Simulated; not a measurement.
# KBRu: one candidate of a structure search

The task: take a trial cell of KBRu to zero force and stress.

Method: DFT PBE, scalar-relativistic, plane waves, PAW.

2 further runs of the same task are left out: 1 that didn't finish, 1 set aside as unsound or not needed.

## (1) The system as given

The structure is tetragonal, space group P4/mmm (No. 123). The conventional cell has a = 3.645 Å, b = 3.645 Å, c = 4.845 Å, α = 90.00°, β = 90.00°, γ = 90.00°. Around K (site symmetry 4/mmm) lie 2 B at 2.42 Å and 4 Ru at 2.58 Å. B (site symmetry 4/mmm) is surrounded by 2 K at 2.42 Å. Ru (site symmetry 4/mmm) has 4 K at 2.58 Å as nearest neighbours.

Structure file:

```
CELL_PARAMETERS angstrom
3.64484 0.00000 0.00000
0.00000 3.64484 0.00000
0.00000 0.00000 4.84516
ATOMIC_POSITIONS crystal
K 0.00000 0.00000 0.50000
B 0.00000 0.00000 0.00000
Ru 0.50000 0.50000 0.50000
```

Recipe of the guess: random cell by space group and Wyckoff sites (P4/mmm, No. 123). Lengths come from tabulated atomic sizes and are only a guess.

## (2) Probe: one point on a coarse mesh

Input file input.yaml:

```yaml
crystal:
  lattice:
    - [3.64484307, 0.0, 0.0]
    - [0.0, 3.64484307, 0.0]
    - [0.0, 0.0, 4.84516431]
  atoms:
    - { symbol: K, position: [0.0, 0.0, 0.5] }
    - { symbol: B, position: [0.0, 0.0, 0.0] }
    - { symbol: Ru, position: [0.5, 0.5, 0.5] }
basis:
  ecutwfc: 420
kpoints:
  mp_grid: { grid: [6, 6, 4] }
hamiltonian:
  xc: pbe
scf:
  occupations: { method: gaussian, width: 0.1 }
  lower_state_search: "off"
output:
  forces: true
  stress: true
  eigenvalues: true
```

On the command line:

```bash
> dft run input.yaml --threads 1 --pin off --max-ram 2560MiB --backend cpu --events-out ev --progress --plain --runs-dir out
```

Log, shortened:

```text
Warning: RAYON_NUM_THREADS=1 ignored (pool sized by the plan → 1); use --threads N
[...]
Pseudopotentials: kind: paw
Pseudopotential: K, paw, valence charge 9, recommended cutoff 420 eV (normal), K.paw
Pseudopotential: B, paw, valence charge 3, recommended cutoff 420 eV (normal), B.paw
Pseudopotential: Ru, paw, valence charge 16, recommended cutoff 420 eV (normal), Ru.paw
Functional definition: PBE
[...]
Crystal: 3 atoms, lattice volume = 64.367 Å³
Basis set: ecut = 420 eV, 1241 PW (Γ), exchange–correlation on 50×50×72 points (8 copies of the dense FFT grid, shifted against one another)
Bands: 18, of which v1, the nominal top of the filled ones, is band 14 counted from 1 (13 counted from 0)
Symmetry: 16 space group operations
[...]
Free energy (F): -7561.212950 eV
[...]
E sigma→0 (E₀):  -7561.202412 eV
Entropy (-TS):   -0.021078 eV (-7.026 meV/atom)
Fermi energy:    7.373350 eV
[...]
--- Forces (eV/Å), atoms counted from 1 ---
  atom   1  K     -0.00000000     0.00000000     0.00000000
  atom   2  B      0.00000000     0.00000000     0.00000000
  atom   3  Ru     0.00000000    -0.00000000     0.00000000
[...]
--- Stress (GPa, compression-positive) ---
        3.848824       0.000000       0.000000
        0.000000       3.848824       0.000000
        0.000000       0.000000       8.270111
  P = ⅓ Tr σ = 5.3226 GPa (53.226 kbar)
--- Band table (eV; the first three rows and the last of 30) ---
  k-point 0: bands = ["-63.7743", "-33.9114", "-33.9114", "-33.8493", "-22.6263", "-6.4287", "-6.1403", "-6.1403", "1.0681", "4.8915", "6.0707", "6.0762", "7.0304", "7.0304", "8.0492", "8.6716", "9.4887", "9.4887"]
[...]
```

Run time: 1.3 s. Hardware: 1 thread of Intel Xeon 6975P-C (Granite Rapids), shared host; peak memory 0.39 GiB.

The probe gives pressure 5.3 GPa, largest force 0.00 eV/Å, gap on this mesh none (metal). A guess like this is first relaxed loosely on the coarse mesh.

(Part 1 of 4 ends here.)
